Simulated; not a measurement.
# LaTiO3 (Pm-3m): melt, quench and glass

What does a liquid and a glass of the formula of LaTiO3 (Pm-3m) look like? Random packing, a short run at 3300 K, a quench and a relaxation.

Method: DFT PBE, scalar-relativistic, plane waves, PAW.

1 further run of the same task is left out (set aside as unsound or not needed). Runs told in other sessions of the task aren't counted.

## 1. The system as given

The cell holds 15 atoms (La3O9Ti3): a = 6.093 Å, b = 6.093 Å, c = 6.093 Å, α = 90.00°, β = 90.00°, γ = 90.00°.

Structure file:

```cif
data_structure
_symmetry_space_group_name_H-M 'P 1'
_symmetry_Int_Tables_number 1
_cell_length_a 6.0927
_cell_length_b 6.0927
_cell_length_c 6.0927
_cell_angle_alpha 90.000
_cell_angle_beta 90.000
_cell_angle_gamma 90.000
_cell_volume 226.17
loop_
_atom_site_label
_atom_site_type_symbol
_atom_site_fract_x
_atom_site_fract_y
_atom_site_fract_z
_atom_site_occupancy
La1 La 0.40409 0.58012 0.78190 1
La2 La 0.14301 0.99902 0.99547 1
La3 La 0.68153 0.10146 0.97415 1
O1 O 0.16755 0.46496 0.18462 1
O2 O 0.58768 0.90139 0.67290 1
O3 O 0.04158 0.29323 0.51061 1
O4 O 0.81801 0.72413 0.97317 1
O5 O 0.82731 0.02524 0.37400 1
O6 O 0.48244 0.20444 0.26634 1
O7 O 0.69134 0.31490 0.66646 1
O8 O 0.82302 0.60812 0.44935 1
O9 O 0.46253 0.74578 0.23732 1
Ti1 Ti 0.02101 0.69543 0.30564 1
Ti2 Ti 0.41457 0.96514 0.38970 1
Ti3 Ti 0.69398 0.35611 0.40429 1
```

The host was relaxed before at PBE: a = 3.954 Å, b = 3.954 Å, c = 3.954 Å, α = 90.00°, β = 90.00°, γ = 90.00° (conventional cell), 12.359 Å³/atom.

## 2. Relaxing the overlaps of the random packing

Input file input.yaml:

```yaml
crystal:
  lattice:
    - [6.0927346374, 0.0, 0.0]
    - [0.0, 6.0927346374, 0.0]
    - [0.0, 0.0, 6.0927346374]
  atoms:
    - { symbol: La, position: [0.4040880447, 0.5801197335, 0.7819024743] }
    - { symbol: La, position: [0.1430144199, 0.9990189755, 0.9954660855] }
    - { symbol: La, position: [0.68152507, 0.1014635416, 0.974152721] }
    - { symbol: O, position: [0.1675514281, 0.464961202, 0.1846207122] }
    - { symbol: O, position: [0.587682999, 0.9013908977, 0.6729049713] }
    - { symbol: O, position: [0.0415833533, 0.2932279827, 0.5106082762] }
    - { symbol: O, position: [0.8180129597, 0.724132819, 0.9731733482] }
    - { symbol: O, position: [0.8273128424, 0.0252361888, 0.3739973235] }
    - { symbol: O, position: [0.4824401106, 0.2044393017, 0.2663400053] }
    - { symbol: O, position: [0.6913434311, 0.3148993223, 0.6664572643] }
    - { symbol: O, position: [0.823020192, 0.608121948, 0.4493486671] }
    - { symbol: O, position: [0.4625319807, 0.7457790989, 0.2373154044] }
    - { symbol: Ti, position: [0.0210124764, 0.6954339822, 0.3056449956] }
    - { symbol: Ti, position: [0.4145709364, 0.9651355722, 0.3896997114] }
    - { symbol: Ti, position: [0.6939764089, 0.3561064278, 0.4042948811] }
basis:
  ecutwfc: 420
kpoints:
  mp_grid: { grid: [1, 1, 1] }
hamiltonian:
  xc: pbe
scf:
  occupations: { method: gaussian, width: 0.1 }
  convergence: { dr2_threshold: 0.0001 }
output:
  forces: true
  stress: false
  eigenvalues: true
relax:
  adjacent_minimum: "off"
  f_tol: 0.3
  max_steps: 10
```

On the command line:

```sh
dft run input.yaml --threads 8 --pin off --max-ram 14336MiB --backend cpu --events-out ev --progress --plain --runs-dir out
```

What it wrote:

```text
Warning: scf.convergence.dr2_threshold = 1e-4 eV is looser than this run's default, which is 1e-7 eV or tighter. The error in the forces grows as the threshold's square root, so leave the key out unless less accurate forces are enough
Warning: RAYON_NUM_THREADS=8 ignored (pool sized by the plan → 8); use --threads N
Engine: dft, aarch64-unknown-linux-gnu
Pseudopotentials: kind: paw
Pseudopotential: La, paw, valence charge 11, recommended cutoff 420 eV (normal), La.paw
Pseudopotential: O, paw, valence charge 6, recommended cutoff 420 eV (normal), O.paw
Pseudopotential: Ti, paw, valence charge 12, recommended cutoff 420 eV (normal), Ti.paw
Functional definition: PBE
  parameter kappa = 0.804
  parameter beta = 0.06672455060314922
  exchange = pbe_x(kappa = kappa, mu = beta*pi^2/3)
  correlation = pbe_c(beta = beta)
Crystal: 15 atoms, lattice volume = 226.171 Å³
Basis set: ecut = 420 eV, 4385 PW (Γ), exchange–correlation on 90×90×90 points (8 copies of the dense FFT grid, shifted against one another)
Bands: 77, of which v1, the nominal top of the filled ones, is band 62 counted from 1 (61 counted from 0)
Symmetry: 1 space group operations
Space group: P1 (ITA 1), of the structure as read, at distance tolerance 6.1e-5 Å
k-points: 1
Non-local potential: La, projectors of the file, l = 0: 3, l = 1: 2, l = 2: 2, l = 3: 3
Non-local potential: O, projectors of the file, l = 0: 2, l = 1: 2, l = 2: 1
Non-local potential: Ti, projectors of the file, l = 0: 3, l = 1: 2, l = 2: 3, l = 3: 1
PAW form: soft (Blöchl's): semilocal exchange-correlation on the pseudo side does not see the compensation charge
PAW one-centre angular grid: La, 590 points (default); XC on 64 Gauss nodes
PAW one-centre angular grid: O, 110 points (default); XC on 64 Gauss nodes
PAW one-centre angular grid: Ti, 590 points (default); XC on 64 Gauss nodes
Initial density: superposition of atomic densities (neutral atoms: chi_scale 0, normalization atom), corrected by the library's trained network
Initial wavefunctions: pseudopotential atomic-orbital guess
Functional: x = pbe(κ = 0.804, μ = 0.2195149727645171), c = pbe(β = 0.06672455060314922)
SCF iter   1: F=—  HF=-31356.962782 eV  |F-HF|=—  |Δ(HF+E_count)|=         —  Δρ=1.79e-2  dr2=8.39e-1  ethr=1.77e-3  ⟨swp⟩=5.0  Hψ=298  notcnv=0
preconditioner: auto → LDOS  [insulator: Δε(μ)=0.221 eV  Ē_g=10.105 eV  σ=0.100 eV  W_gap=0.51  n_scr=56 (ndim 8)  ℏωp=23.8 eV  f_vac=0.025  D(μ)=12.16/eV (n_scr^D=122)  ε∞_Penn≈6.6  β→1.0]
SCF iter   2: F=—  HF=-31357.243054 eV  |F-HF|=—  |Δ(HF+E_count)|=   2.80e-1  Δρ=4.53e-2  dr2=7.87e0  ethr=6.82e-4  ⟨swp⟩=5.0  Hψ=175  notcnv=0  defer=8  recentre
SCF iter   3: F=—  HF=-31356.855053 eV  |F-HF|=—  |Δ(HF+E_count)|=   3.88e-1  Δρ=9.87e-3  dr2=2.74e-1  ethr=6.82e-4  ⟨swp⟩=4.0  Hψ=229  notcnv=0  defer=8
SCF iter   4: F=—  HF=-31356.825328 eV  |F-HF|=—  |Δ(HF+E_count)|=   2.97e-2  Δρ=6.07e-3  dr2=1.11e-1  ethr=2.22e-4  ⟨swp⟩=4.0  Hψ=110  notcnv=0  defer=8
SCF iter   5: F=—  HF=-31356.818911 eV  |F-HF|=—  |Δ(HF+E_count)|=   6.42e-3  Δρ=3.47e-3  dr2=4.58e-2  ethr=9.04e-5  ⟨swp⟩=2.0  Hψ=124  notcnv=0  defer=8
SCF iter   6: F=—  HF=-31356.818298 eV  |F-HF|=—  |Δ(HF+E_count)|=   6.14e-4  Δρ=2.29e-3  dr2=1.84e-2  ethr=3.72e-5  ⟨swp⟩=2.0  Hψ=75  notcnv=0  defer=8
SCF iter   7: F=—  HF=-31356.817765 eV  |F-HF|=—  |Δ(HF+E_count)|=   5.32e-4  Δρ=1.43e-3  dr2=6.30e-3  ethr=1.50e-5  ⟨swp⟩=2.0  Hψ=77  notcnv=0  defer=8
SCF iter   8: F=—  HF=-31356.817769 eV  |F-HF|=—  |Δ(HF+E_count)|=   3.48e-6  Δρ=8.03e-4  dr2=2.02e-3  ethr=5.12e-6  ⟨swp⟩=2.0  Hψ=106  notcnv=0  defer=8
SCF iter   9: F=—  HF=-31356.817830 eV  |F-HF|=—  |Δ(HF+E_count)|=   6.10e-5  Δρ=6.75e-4  dr2=1.77e-3  ethr=1.65e-6  ⟨swp⟩=2.0  Hψ=98  notcnv=0  defer=8
SCF iter  10: F=—  HF=-31356.817729 eV  |F-HF|=—  |Δ(HF+E_count)|=   1.01e-4  Δρ=3.74e-4  dr2=4.72e-4  ethr=1.44e-6  ⟨swp⟩=2.0  Hψ=85  notcnv=0  defer=8
SCF iter  11: F=—  HF=-31356.817738 eV  |F-HF|=—  |Δ(HF+E_count)|=   9.22e-6  Δρ=3.47e-4  dr2=3.96e-4  ethr=3.84e-7  ⟨swp⟩=2.0  Hψ=100  notcnv=0  defer=8
SCF iter  12: F=-31356.817655 eV  HF=-31356.817722 eV  |F-HF|=6.77e-5  |Δ(HF+E_count)|=   1.60e-5  Δρ=1.69e-4  dr2=9.09e-5  ethr=8.13e-8  ⟨swp⟩=14.0  Hψ=440  notcnv=0
SCF 1 converged in 12 iterations: F = -31356.817655 eV  dr2 = 9.09e-5
relax step   1: F+E_penalty+E_count = -31356.81765464 eV  Δ(F+E_penalty+E_count) = +0.000e0 eV  max|allowed force component| = 8.350e0 eV/Å  Δτ_max = 0.0000 Å  (12 SCF iters, accepted)
[... 18 lines left out ...]
relax step   2: F+E_penalty+E_count = -31362.97029516 eV  Δ(F+E_penalty+E_count) = -6.153e0 eV  max|allowed force component| = 5.160e0 eV/Å  Δτ_max = 0.1949 Å  (13 SCF iters, accepted)
[... 28 lines left out ...]
relax step   4: F+E_penalty+E_count = -31369.75460888 eV  Δ(F+E_penalty+E_count) = -2.984e0 eV  max|allowed force component| = 2.583e0 eV/Å  Δτ_max = 0.1946 Å  (10 SCF iters, accepted)
[... 1 line left out ...]
relax step   6: F+E_penalty+E_count = -31373.77433463 eV  Δ(F+E_penalty+E_count) = -1.599e0 eV  max|allowed force component| = 1.249e0 eV/Å  Δτ_max = 0.1949 Å  (10 SCF iters, accepted)
[... 1 line left out ...]
relax step   8: F+E_penalty+E_count = -31374.85005796 eV  Δ(F+E_penalty+E_count) = -4.597e-1 eV  max|allowed force component| = 3.815e-1 eV/Å  Δτ_max = 0.1957 Å  (11 SCF iters, accepted)
[... 24 lines left out ...]
relax step  10: F+E_penalty+E_count = -31375.17394825 eV  Δ(F+E_penalty+E_count) = -1.591e-1 eV  max|allowed force component| = 6.057e-1 eV/Å  Δτ_max = 0.1953 Å  (9 SCF iters, accepted)
Step failed. What follows is not a result of the run: it is the report of the last solve that finished, which converged after 9 SCF iterations.
Free energy (F): -31375.173948 eV
Harris-Foulkes:  -31375.174015 eV  (|F-HF|=6.72e-5)
Internal energy: -31375.117529 eV  (E = F + TS)
E sigma→0 (E₀):  -31375.145739 eV
Entropy (-TS):   -0.056419 eV (-3.761 meV/atom)
Fermi energy:    10.870818 eV
--- Per-component energies (eV) ---
  E_band       = -724.706796
  E_kinetic    = 2986.889177
  E_local      = -8214.676808  (includes V_loc(G=0)·N_el)
  E_nonlocal   = 738.704069
  E_hartree    = 3226.667006
  E_xc         = -1383.467430
  E_vxc        = -1667.607589  (∫ρ·V_xc dr)
  E_paw        = -20813.360209  (= ΣΔE_a)
  E_vpaw       = -1021.288088  (= ΣTr[D̂ρ^β])
  E_aug_tail   = 0.022052  (compensation charges beyond the density's cutoff)
  E_ewald      = -7915.895386
  E_smearing   = -0.056419  (= −TS)
  E_closure    = -0.000000  (closes the sum)
  Σ components = -31375.173948   (vs F -31375.173948, Δ=0.00e0)
--- Forces (eV/Å), atoms counted from 1 ---
  atom   1  La    -0.14929389    -0.01599865     0.11158825
  atom   2  La    -0.41138897     0.23808638     0.07070319
  atom   3  La     0.60591996     0.04640109     0.12074112
  atom   4  O      0.02878006    -0.03092825    -0.02037080
  atom   5  O      0.34525342    -0.01041383     0.14476901
  atom   6  O     -0.17971502    -0.20434951     0.11618843
  atom   7  O      0.05756389    -0.09700920    -0.10797684
  atom   8  O      0.07924029     0.03589896     0.04484908
  atom   9  O     -0.00260269     0.05457253    -0.10763078
  atom  10  O     -0.09523837     0.02234403    -0.00153993
  atom  11  O     -0.01531768     0.11360693     0.18198698
  atom  12  O     -0.05762701    -0.02123129    -0.07998846
  atom  13  Ti    -0.27189606    -0.05647362     0.05744014
  atom  14  Ti     0.14385529    -0.11538529    -0.25363373
  atom  15  Ti    -0.07452131     0.04137403    -0.27659459
  max |Σ_I F_I| component: 3.01e-3 eV/Å
--- Band table (eV) ---
[... 1 line left out ...]
End of that report.
Error: geometry relaxation did not converge after 10 steps: max|allowed force component| = 6.06e-1 eV/Å (threshold 3.0e-1). Raise `relax.max_steps` over both its present limit and 10, loosen `relax.f_tol`, or start from a geometry closer to equilibrium. Where this run's directory can be resumed (`checkpoint.write`), a resume goes on for up to `relax.max_steps` more
```

Run time: 8.7 s. Hardware: 8 threads of Arm Neoverse V2, shared host; peak memory 0.43 GiB.

Relaxation path:

| step | energy from step 1 (eV/cell) | largest force component (eV/Å) |
| --- | --- | --- |
| 1 | 0.0000 | 8.3498 |
| 2 | -6.1526 | 5.1599 |
| 3 | -9.9534 | 3.5581 |
| 4 | -12.9370 | 2.5832 |
| 5 | -15.3572 | 2.1615 |
| 6 | -16.9567 | 1.2490 |
| 7 | -17.5727 | 0.7198 |
| 8 | -18.0324 | 0.3815 |
| 9 | -18.1972 | 0.6776 |
| 10 | -18.3563 | 0.6057 |

Step 1 is the start. The run ended unconverged after 10 steps.


## 3. The hot run at 3300 K

Input file input.yaml:

```yaml
crystal:
  lattice:
    - [6.0927346374, 0.0, 0.0]
    - [0.0, 6.0927346374, 0.0]
    - [0.0, 0.0, 6.0927346374]
  atoms:
    - { symbol: La, position: [0.2915762963, 0.5602160939, 0.796080297] }
    - { symbol: La, position: [0.2019817165, 1.1114290057, 1.0052422048] }
    - { symbol: La, position: [0.6952039194, 0.0294808507, 0.9451373386] }
    - { symbol: O, position: [0.1013666337, 0.4434944505, 0.1464514792] }
    - { symbol: O, position: [0.4108801957, 0.8842965139, 0.7010989735] }
    - { symbol: O, position: [0.0289846859, 0.2787003047, 0.6785230682] }
    - { symbol: O, position: [0.9919015614, 0.8041929103, 0.9518220217] }
    - { symbol: O, position: [0.9157347779, 0.0358331707, 0.3020226728] }
    - { symbol: O, position: [0.5145814132, 0.1926394419, 0.2562683414] }
    - { symbol: O, position: [0.5850025009, 0.2973177248, 0.6904490759] }
    - { symbol: O, position: [0.7954500382, 0.6109322368, 0.4226056366] }
    - { symbol: O, position: [0.4194367804, 0.7804200056, 0.1438204767] }
    - { symbol: Ti, position: [0.0289692577, 0.7142162361, 0.2643203907] }
    - { symbol: Ti, position: [0.4641638227, 0.9329887708, 0.4056585667] }
    - { symbol: Ti, position: [0.8144333038, 0.3033091231, 0.4764264608] }
basis:
  ecutwfc: 420
kpoints:
  mp_grid: { grid: [1, 1, 1] }
hamiltonian:
  xc: pbe
scf:
  occupations: { method: gaussian, width: 0.1 }
  convergence: { dr2_threshold: 1.0e-06 }
output:
  forces: true
  stress: true
  eigenvalues: true
md:
  timestep: 2.0
  n_steps: 240
  ensemble: nvt_langevin
  friction: 0.04
  temperature: 3300
  initial_velocities: maxwell_boltzmann
  seed: 618436
```

On the command line:

```sh
dft run input.yaml --threads 8 --pin off --max-ram 14336MiB --backend cpu --events-out ev --progress --plain --runs-dir out
```

What it wrote, shortened:

```text
Warning: md: disabling space-group detection — thermal motion breaks the input geometry's symmetry, so no spatial operation reduces the k-mesh or symmetrises the density; time reversal is kept, so that k and −k are solved as one point where they differ and the mesh holds both, and exact [...]
Warning: scf.convergence.dr2_threshold = 1e-6 eV is looser than this run's default, which is 1e-7 eV or tighter. The error in the forces grows as the threshold's square root, so leave the key out unless less accurate forces are enough
Warning: output.stress: scf.convergence.dr2_threshold = 1e-6 eV is looser than the 1.5e-9 eV advised for a printed stress (1e-10 eV for each atom of the cell: 15). What an SCF threshold leaves in a stress goes as its square root, and in the free energy as the threshold itself, and one [...]
Warning: RAYON_NUM_THREADS=8 ignored (pool sized by the plan → 8); use --threads N
[...]
md step     0: t =     0.00 fs  T =  3080.0 K  F+E_penalty+E_count = -31375.17400955 eV  E_kin = 5.971812 eV  P_inst = 8.7312 GPa  (16 SCF iters)
[...]
md step     6: t =    12.00 fs  T =  2130.8 K  F+E_penalty+E_count = -31372.70891738 eV  E_kin = 4.131317 eV  P_inst = 11.6101 GPa  (10 SCF iters)
[...]
md step    12: t =    24.00 fs  T =  3695.9 K  F+E_penalty+E_count = -31370.75472493 eV  E_kin = 7.165931 eV  P_inst = 15.3015 GPa  (10 SCF iters)
[...]
md step    18: t =    36.00 fs  T =  2460.7 K  F+E_penalty+E_count = -31370.51739673 eV  E_kin = 4.771089 eV  P_inst = 11.0463 GPa  (9 SCF iters)
[...]
md step    22: t =    44.00 fs  T =  2497.9 K  F+E_penalty+E_count = -31370.19545898 eV  E_kin = 4.843270 eV  P_inst = 12.7013 GPa  (9 SCF iters)
md step    23: t =    46.00 fs  T =  3396.5 K  F+E_penalty+E_count = -31370.15447840 eV  E_kin = 6.585515 eV  P_inst = 13.5936 GPa  (10 SCF iters)
```

## 4. More of the same log: melt, thermostat set to 3300 K

The log, continued, shortened:

```text
md step    24: t =    48.00 fs  T =  3667.4 K  F+E_penalty+E_count = -31370.11999457 eV  E_kin = 7.110815 eV  P_inst = 13.7565 GPa  (9 SCF iters)
[...]
md step    55: t =   110.00 fs  T =  3579.0 K  F+E_penalty+E_count = -31368.22810270 eV  E_kin = 6.939325 eV  P_inst = 19.6762 GPa  (9 SCF iters)
[...]
md step    86: t =   172.00 fs  T =  2465.3 K  F+E_penalty+E_count = -31369.94279596 eV  E_kin = 4.779927 eV  P_inst = 11.7293 GPa  (10 SCF iters)
[...]
md step   117: t =   234.00 fs  T =  2175.2 K  F+E_penalty+E_count = -31370.72559397 eV  E_kin = 4.217563 eV  P_inst = 4.8938 GPa  (9 SCF iters)
[...]
md step   148: t =   296.00 fs  T =  3068.6 K  F+E_penalty+E_count = -31370.64899714 eV  E_kin = 5.949796 eV  P_inst = 13.6665 GPa  (11 SCF iters)
md step   149: t =   298.00 fs  T =  3438.6 K  F+E_penalty+E_count = -31371.01453153 eV  E_kin = 6.667014 eV  P_inst = 13.4134 GPa  (12 SCF iters)
```

## 5. The log goes on: melt, thermostat set to 3300 K

The log, continued, shortened:

```text
md step   150: t =   300.00 fs  T =  3922.6 K  F+E_penalty+E_count = -31371.29147039 eV  E_kin = 7.605552 eV  P_inst = 13.5489 GPa  (14 SCF iters)
[...]
md step   172: t =   344.00 fs  T =  2657.9 K  F+E_penalty+E_count = -31367.94785738 eV  E_kin = 5.153337 eV  P_inst = 16.8120 GPa  (8 SCF iters)
[...]
  atom   7  O      2.63351477     0.27471348     0.85941858
  atom   8  O      1.28876708     1.13312221     0.48747033
[...]
--- Stress (GPa, compression-positive) ---
        5.283559      -0.237893      -1.388751
       -0.237893       5.646995      -4.098770
       -1.388749      -4.098768       3.032197
  P = ⅓ Tr σ = 4.6543 GPa (46.543 kbar)
--- Band table (eV) ---
[...]
--- MD trajectory: 240 steps, t = 0.0 → 480.0 fs ---
  final state: T = 3611.2 K   F+E_penalty+E_count = -31369.88273812 eV   E_kin = 7.001739 eV
```

Wall time 3 min (8 threads of Arm Neoverse V2, shared host); peak memory 0.45 GiB.

## 6. What the atoms did

The trajectory, every 13 steps (energies from step 0); msd is the mean square displacement from the start, the centre of mass held:

| time (fs) | T (K) | potential energy change (meV/atom) | pressure (GPa) | msd O (Å²) | msd Ti (Å²) | msd La (Å²) |
| --- | --- | --- | --- | --- | --- | --- |
| 0.0 | 3080 | 0.0 | 8.7 | 0.000 | 0.000 | 0.000 |
| 26.0 | 3173 | 317.5 | 14.5 | 0.123 | 0.074 | 0.017 |
| 52.0 | 3871 | 348.8 | 14.1 | 0.329 | 0.113 | 0.016 |
| 78.0 | 3906 | 306.2 | 11.0 | 0.589 | 0.130 | 0.035 |
| 104.0 | 4260 | 476.7 | 21.0 | 1.153 | 0.117 | 0.030 |
| 130.0 | 2847 | 365.0 | 13.5 | 1.356 | 0.184 | 0.107 |
| 156.0 | 2176 | 314.0 | 6.2 | 1.441 | 0.252 | 0.182 |
| 182.0 | 2272 | 374.3 | 16.8 | 1.379 | 0.275 | 0.207 |
| 208.0 | 2636 | 253.7 | 16.6 | 1.216 | 0.210 | 0.184 |
| 234.0 | 2175 | 296.6 | 4.9 | 1.319 | 0.242 | 0.180 |
| 260.0 | 2793 | 349.6 | 6.2 | 1.165 | 0.400 | 0.180 |
| 286.0 | 2366 | 360.5 | 13.2 | 0.829 | 0.511 | 0.178 |
| 312.0 | 3267 | 352.5 | 14.9 | 1.020 | 0.514 | 0.200 |
| 338.0 | 3841 | 418.5 | 14.4 | 1.172 | 0.451 | 0.157 |
| 364.0 | 4966 | 362.0 | 17.5 | 1.013 | 0.558 | 0.154 |
| 390.0 | 4280 | 388.1 | 16.1 | 0.753 | 0.512 | 0.172 |
| 416.0 | 3790 | 272.8 | 17.3 | 0.911 | 0.722 | 0.201 |
| 442.0 | 3236 | 332.7 | 7.0 | 1.267 | 0.681 | 0.223 |
| 468.0 | 2193 | 420.0 | 7.7 | 1.367 | 0.370 | 0.186 |
| 480.0 | 3611 | 352.8 | 8.0 | 1.499 | 0.265 | 0.170 |

time (fs), T (K) and a bar:
```
      0.0       3080 ############
     20.0       3389 ###############
     42.0       2173 ####
     62.0       3660 ##################
     84.0       4942 ##############################
    104.0       4260 ########################
    126.0       3195 #############
    146.0       3059 ############
    166.0       2596 ########
    188.0       2688 #########
    208.0       2636 ########
    230.0       1794 
    250.0       2579 #######
    272.0       3343 ###############
    292.0       2991 ###########
    314.0       3212 ##############
    334.0       3479 ################
    354.0       4365 #########################
    376.0       3741 ###################
    396.0       3797 ###################
    418.0       3540 #################
    438.0       4006 #####################
    460.0       2676 ########
    480.0       3611 #################
```

Pair distribution over the second half of the run:

| r (Å) | g O–O | g La–O | g O–Ti |
| --- | --- | --- | --- |
| 0.68 | 0.00 | 0.00 | 0.00 |
| 0.84 | 0.00 | 0.00 | 0.00 |
| 1.00 | 0.00 | 0.00 | 0.00 |
| 1.16 | 0.00 | 0.00 | 0.00 |
| 1.32 | 0.00 | 0.00 | 0.00 |
| 1.48 | 0.00 | 0.00 | 0.01 |
| 1.64 | 0.00 | 0.00 | 1.16 |
| 1.80 | 0.00 | 0.01 | 4.26 |
| 1.96 | 0.00 | 0.67 | 4.63 |
| 2.12 | 0.04 | 2.01 | 2.50 |
| 2.28 | 0.20 | 1.94 | 1.12 |
| 2.44 | 0.90 | 2.01 | 0.94 |
| 2.60 | 1.47 | 2.33 | 0.72 |
| 2.76 | 1.86 | 1.59 | 0.48 |
| 2.92 | 1.81 | 1.29 | 0.25 |

First peaks of g(r) that rise above 1 (not always the tallest), and, where a minimum follows, the mean number of second-named atoms round a first-named one up to the next minimum:

| pair | peak (Å) | height | minimum (Å) | neighbours |
| --- | --- | --- | --- | --- |
| La–O | 2.20 | 2.1 | - | - |
| O–Ti | 1.88 | 4.9 | - | - |

[end of part 1 of 4]
